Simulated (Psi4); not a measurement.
# SCAN/def2-SVP (core potential, sweep point 4) run of SbH3 (stibine)

What is the vertical singlet–triplet gap of SbH3 (stibine) at SCAN/def2-SVP (core potential, sweep point 4)? The job is set up through a Python script.

The calculation is run with Psi4 1.11.

6 further runs of the same task are left out: 2 that didn't finish, 4 set aside as unsound or not needed.

## 1. The molecule

SbH3: 4 atoms, total charge 0, spin state singlet. As SMILES, `[SbH3]`. The shape is that of a PBE0-D4/def2-TZVP optimisation.

Bond lengths: Sb1–H2 1.707 Å, Sb1–H3 1.707 Å, Sb1–H4 1.707 Å. Angles: H2–Sb1–H3 91.4°, H2–Sb1–H4 91.4°, H3–Sb1–H4 91.4°.

## 2. The energy at SCAN/def2-SVP (core potential, sweep point 4)

File h3sb.py:

```python
import psi4

psi4.set_memory(1600000000)
psi4.set_num_threads(1)
psi4.core.set_output_file('run.log', False)

mol = psi4.geometry("""
0 1
Sb     0.456300    -0.309800    -0.464500
H      0.843900     0.072200     1.153900
H     -1.039100    -0.984400     0.008900
H     -0.261000     1.221900    -0.698300
symmetry c1
""")

psi4.set_options({
    'basis': 'def2-SVP',
    'puream': True,
    'scf_type': 'pk',
    'dft_radial_points': 50,
    'dft_spherical_points': 194,
})

result, w = psi4.energy("scan", return_wfn=True)
print(f'total energy {result:.8f} hartree = {result * 27.211386:.5f} eV')
```

Run with:

```bash
$ python h3sb.py
```

run.log:

```text
[...]
    !!!  WARNING: ECP capability is in beta. Please check occupations closely.  !!!
[...]
  Running in c1 symmetry.
[...]
  Nuclear repulsion =   22.034308890304267
[...]
  Multiplicity = 1
[...]
  Nalpha       = 13
  Nbeta        = 13
[...]
    Number of basis functions: 41
[...]
   @RKS iter   1:  -242.01030481355366   -1.69573e+00   9.39658e-03 ADIIS/DIIS
[...]
   @RKS iter   7:  -242.10453543509752   -1.25758e-08   8.43271e-07 DIIS
[...]
    Orbital Energies [Eh]
    ---------------------
    Doubly Occupied:
       1A     -5.650445     2A     -3.878720     3A     -3.878718
       4A     -3.872842     5A     -1.238777     6A     -1.238774
       7A     -1.233404     8A     -1.233400     9A     -1.230584
      10A     -0.549750    11A     -0.318661    12A     -0.318370
      13A     -0.245559
[...]
  @RKS Final Energy:  -242.10453543509752
   => Energetics <=
    Nuclear Repulsion Energy =             22.0343088903042670
    One-Electron Energy =                -465.5823051380396578
    Two-Electron Energy =                 221.9767513748933823
    DFT Exchange-Correlation Energy =     -20.5332905622555089
    Empirical Dispersion Energy =           0.0000000000000000
    VV10 Nonlocal Energy =                  0.0000000000000000
    Total Energy =                       -242.1045354350975174
[...]
 Multipole Moments:
 ------------------------------------------------------------------------------------
     Multipole            Electronic (a.u.)      Nuclear  (a.u.)        Total (a.u.)
 ------------------------------------------------------------------------------------
 L = 1.  Multiply by 2.5417464519 to convert [e a0] to [Debye]
 Dipole X            :          2.7483735           -2.7196881            0.0286854
 Dipole Y            :         -1.8664318            1.8464553           -0.0199765
 Dipole Z            :         -2.8000480            2.7687143           -0.0313337
 Magnitude           :                                                    0.0469437
[...]
```

Standard output:

```text
total energy -242.10453544 hartree = -6587.99997 eV
```

It took 3.9 s on 1 thread of Intel Xeon Platinum 8488C (Sapphire Rapids), shared host; peak memory 0.31 GiB.

## 3. The triplet

File calc.py:

```python
import psi4

psi4.set_memory('1600 MB')
psi4.set_num_threads(1)
psi4.core.set_output_file('run.log', False)

m = psi4.geometry("""
0 3
Sb     0.456300    -0.309800    -0.464500
H      0.843900     0.072200     1.153900
H     -1.039100    -0.984400     0.008900
H     -0.261000     1.221900    -0.698300
symmetry c1
""")

psi4.set_options({
    'reference': 'uks',
    'puream': True,
    'scf_type': 'pk',
    'dft_radial_points': 50,
    'dft_spherical_points': 194,
    'maxiter': 150,
    'level_shift': 0.3,
    'level_shift_cutoff': 1e-09,
    'd_convergence': 1e-06,
})

energy_value, wavefunction = psi4.energy('scan/def2-SVP', molecule=m, return_wfn=True)
print(f'total energy {energy_value:.8f} hartree = {energy_value * 27.211386:.5f} eV')
```

Run with:

```bash
$ python calc.py
```

run.log:

```text
[...]
    !!!  WARNING: ECP capability is in beta. Please check occupations closely.  !!!
[...]
  Running in c1 symmetry.
[...]
  Nuclear repulsion =   22.034308890304267
[...]
  Multiplicity = 3
[...]
  Nalpha       = 14
  Nbeta        = 12
[...]
    Number of basis functions: 41
[...]
   @UKS iter   1:  -241.82210230423925   -1.50752e+00   8.86415e-03 DIIS/ADIIS/SHIFT
[...]
   @UKS iter  30:  -241.91346858879251   -5.51142e-09   9.96219e-07 DIIS/SHIFT
[...]
   @S^2 Observed:                2.006614577E+00
[...]
    Orbital Energies [Eh]
    ---------------------
    Alpha Occupied:
       1A     -5.686493     2A     -3.919104     3A     -3.913713
       4A     -3.907255     5A     -1.278344     6A     -1.277532
       7A     -1.273971     8A     -1.267649     9A     -1.266296
      10A     -0.581799    11A     -0.343812    12A     -0.341286
      13A     -0.306351    14A     -0.069512
    Alpha Virtual:
      15A      0.246555    16A      0.310816    17A      0.532412
      18A      0.537158    19A      0.538407    20A      0.557515
      21A      0.576850    22A      0.578319    23A      0.609567
      24A      0.704067    25A      0.717754    26A      0.828397
[...]
  @UKS Final Energy:  -241.91346858879251
   => Energetics <=
    Nuclear Repulsion Energy =             22.0343088903042670
    One-Electron Energy =                -464.6365253809552769
    Two-Electron Energy =                 221.2196562164270404
    DFT Exchange-Correlation Energy =     -20.5309083145685243
    Empirical Dispersion Energy =           0.0000000000000000
    VV10 Nonlocal Energy =                  0.0000000000000000
    Total Energy =                       -241.9134685887925116
[...]
 Multipole Moments:
 ------------------------------------------------------------------------------------
     Multipole            Electronic (a.u.)      Nuclear  (a.u.)        Total (a.u.)
 ------------------------------------------------------------------------------------
 L = 1.  Multiply by 2.5417464519 to convert [e a0] to [Debye]
 Dipole X            :          2.8521276           -2.7196881            0.1324395
 Dipole Y            :         -1.9193731            1.8464553           -0.0729178
 Dipole Z            :         -2.8541199            2.7687143           -0.0854056
 Magnitude           :                                                    0.1736414
[...]
```

Standard output:

```text
total energy -241.91346859 hartree = -6582.80077 eV
```

Wall time 8.7 s (1 thread of Intel Xeon Platinum 8488C (Sapphire Rapids), shared host); peak memory 0.31 GiB.

## 4. What came out

Level: SCAN/def2-SVP (core potential, sweep point 4).

| quantity | value |
| --- | --- |
| singlet: total energy | -242.10454 Eh |
| singlet: dipole moment | 0.12 D |
| singlet: HOMO energy | -6.68 eV |
| singlet: LUMO energy | -0.53 eV |
| singlet: HOMO–LUMO gap | 6.15 eV |
| triplet: total energy | -241.91347 Eh |
| triplet: dipole moment | 0.44 D |
| triplet: HOMO energy (highest over α and β) | -1.89 eV |
| triplet: ⟨S²⟩ | 2.007 |
| vertical energy of the triplet above the singlet | 5.199 eV |

In words: At this shape the triplet lies 5.20 eV (120 kcal/mol) above the singlet.
